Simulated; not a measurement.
# CH5FOSi (SMILES C[SiH](O)F) at MP2/def2-SVP

What is the energy change on altering one bond length of CH5FOSi at MP2/def2-SVP? 

The calculation is run with an electronic-structure code.

127 further runs of the same task are left out: 127 set aside as unsound or not needed.

## 1. The structure to begin with

The species is CH5FOSi (9 atoms), meant as a singlet with charge 0. SMILES: `C[SiH](O)F`. The shape is that of a PBE0-D4/def2-TZVP optimisation. This is one conformer, not always the lowest.

Bond lengths: C1–Si2 1.851 Å, Si2–O3 1.634 Å, Si2–F4 1.601 Å, C1–H5 1.093 Å, C1–H6 1.093 Å, C1–H7 1.093 Å, Si2–H8 1.477 Å, O3–H9 0.958 Å. Some angles: C1–Si2–O3 113.2°, C1–Si2–F4 107.2°, O3–Si2–F4 109.7°, C1–Si2–H8 113.7°, O3–Si2–H8 105.4°, F4–Si2–H8 107.6°, Si2–C1–H5 110.5°, Si2–C1–H6 110.6°, Si2–C1–H7 111.4°, Si2–O3–H9 119.0°.

## 2. A single-point energy at MP2/def2-SVP

The input, in.yaml:

```yaml
crystal:
  periodic: [false, false, false]
  atoms:
    - {symbol: C, position_ang: [-1.059200, 0.382700, 0.202100]}
    - {symbol: Si, position_ang: [0.598700, -0.059400, -0.491700]}
    - {symbol: O, position_ang: [1.699800, -0.426000, 0.658800]}
    - {symbol: F, position_ang: [0.386100, -1.319200, -1.457200]}
    - {symbol: H, position_ang: [-1.759300, 0.624200, -0.601500]}
    - {symbol: H, position_ang: [-0.982100, 1.251700, 0.860100]}
    - {symbol: H, position_ang: [-1.484000, -0.445000, 0.776700]}
    - {symbol: H, position_ang: [1.214000, 1.018000, -1.292600]}
    - {symbol: H, position_ang: [1.474600, -1.073100, 1.328200]}
basis:
  gaussian: {orbitals: def2-SVP}
accuracy: high
correlation: {method: mp2, frozen_orbitals: {C: 1, F: 1, H: 0, O: 1, Si: 5}}
```

Command:

```bash
dft run in.yaml --threads 1 --pin off --max-ram 3480MiB --events-out events.jsonl --progress --plain --runs-dir runs
```

Standard output:

```text
Warning: RAYON_NUM_THREADS=1 ignored (pool sized by the plan → 1); use --threads N
Functional definition: HF
  name "HF"
  exchange = exact_x
  correlation = 0
1896 factors; integrals over basis functions are off by at most 3.6e-9 eV
mean field evaluation 1: about -13707.8002 eV, gradient 4.0e1 eV
mean field evaluation 2: about -13707.8685 eV, gradient 4.1e1 eV
mean field evaluation 4: about -13711.1180 eV, gradient 2.9e0 eV
mean field evaluation 8: about -13711.1515 eV, gradient 1.7e-1 eV
mean field evaluation 16: about -13711.1516 eV, gradient 8.2e-9 eV
mean field -13711.15156789 eV, -503.8755263677 hartree, gradient 8.2e-9 eV, S^2 0.000000; 0 other end points of the search recorded, 0 dependent functions left out
8 core orbitals not correlated: weight in the atoms' cores, before any rotation towards them, 1.000 or more for the frozen orbitals, at most 0.000 for the correlated occupied ones
reference -13711.15156789 eV, -503.8755263677 hartree; 13, 13 occupied and 64, 64 virtual orbitals, 1896 factors
second order -16.69678132 eV of doubles, -0.00000000 eV of singles
Total energy: -13727.84834921 eV, -504.4891217638 hartree
```

Wall time 2.6 s (1 thread of Arm Neoverse V1, shared host); peak memory 0.22 GiB.

## 3. The distorted shape at the same level

The input, input.yaml:

```yaml
crystal:
  periodic: [false, false, false]
  atoms:
    - {symbol: C, position_ang: [-1.389528, 0.492679, -0.143048]}
    - {symbol: Si, position_ang: [0.268372, 0.050579, -0.836848]}
    - {symbol: O, position_ang: [1.699800, -0.426000, 0.658800]}
    - {symbol: F, position_ang: [0.055772, -1.209221, -1.802348]}
    - {symbol: H, position_ang: [-2.089628, 0.734179, -0.946648]}
    - {symbol: H, position_ang: [-1.312428, 1.361679, 0.514952]}
    - {symbol: H, position_ang: [-1.814328, -0.335021, 0.431552]}
    - {symbol: H, position_ang: [0.883672, 1.127979, -1.637748]}
    - {symbol: H, position_ang: [1.474600, -1.073100, 1.328200]}
basis:
  gaussian: {orbitals: def2-SVP}
correlation: {method: mp2, frozen_orbitals: {C: 1, F: 1, H: 0, O: 1, Si: 5}}
accuracy: high
```

Command:

```bash
dft run input.yaml --threads 1 --pin off --max-ram 3480MiB --events-out events.jsonl --progress --plain --runs-dir runs
```

Standard output:

```text
Warning: RAYON_NUM_THREADS=1 ignored (pool sized by the plan → 1); use --threads N
[... 4 set-up lines as earlier in the session ...]
1874 factors; integrals over basis functions are off by at most 3.6e-9 eV
mean field evaluation 1: about -13704.7051 eV, gradient 4.5e1 eV
mean field evaluation 2: about -13704.7626 eV, gradient 4.5e1 eV
mean field evaluation 4: about -13709.0401 eV, gradient 3.5e0 eV
mean field evaluation 8: about -13709.0962 eV, gradient 1.2e-1 eV
mean field evaluation 16: about -13709.0963 eV, gradient 1.0e-8 eV
mean field -13709.09630292 eV, -503.7999967731 hartree, gradient 1.0e-8 eV, S^2 0.000000; 0 other end points of the search recorded, 0 dependent functions left out
8 core orbitals not correlated: weight in the atoms' cores, before any rotation towards them, 1.000 or more for the frozen orbitals, at most 0.000 for the correlated occupied ones
reference -13709.09630292 eV, -503.7999967731 hartree; 13, 13 occupied and 64, 64 virtual orbitals, 1874 factors
second order -16.95531353 eV of doubles, -0.00000000 eV of singles
Total energy: -13726.05161645 eV, -504.4230930524 hartree
```

Run time: 2.6 s. Hardware: 1 thread of Arm Neoverse V1, shared host; peak memory 0.22 GiB.

## 4. What came out

At MP2/def2-SVP, 8 core orbitals frozen:

| quantity | value |
| --- | --- |
| first shape: total energy | -504.48912 Eh |
| first shape: correlation energy (8 core orbitals frozen) | -613.6 mEh |
| distorted shape: total energy | -504.42309 Eh |
| distorted shape: correlation energy (8 core orbitals frozen) | -623.1 mEh |
| energy change with the Si2–O3 bond stretched from 1.634 to 2.124 Å | 1.797 eV |

With the Si2–O3 bond stretched from 1.634 to 2.124 Å the energy rises by 1.80 eV (41 kcal/mol). The first shape isn't relaxed at this level, so the change isn't measured from a minimum.
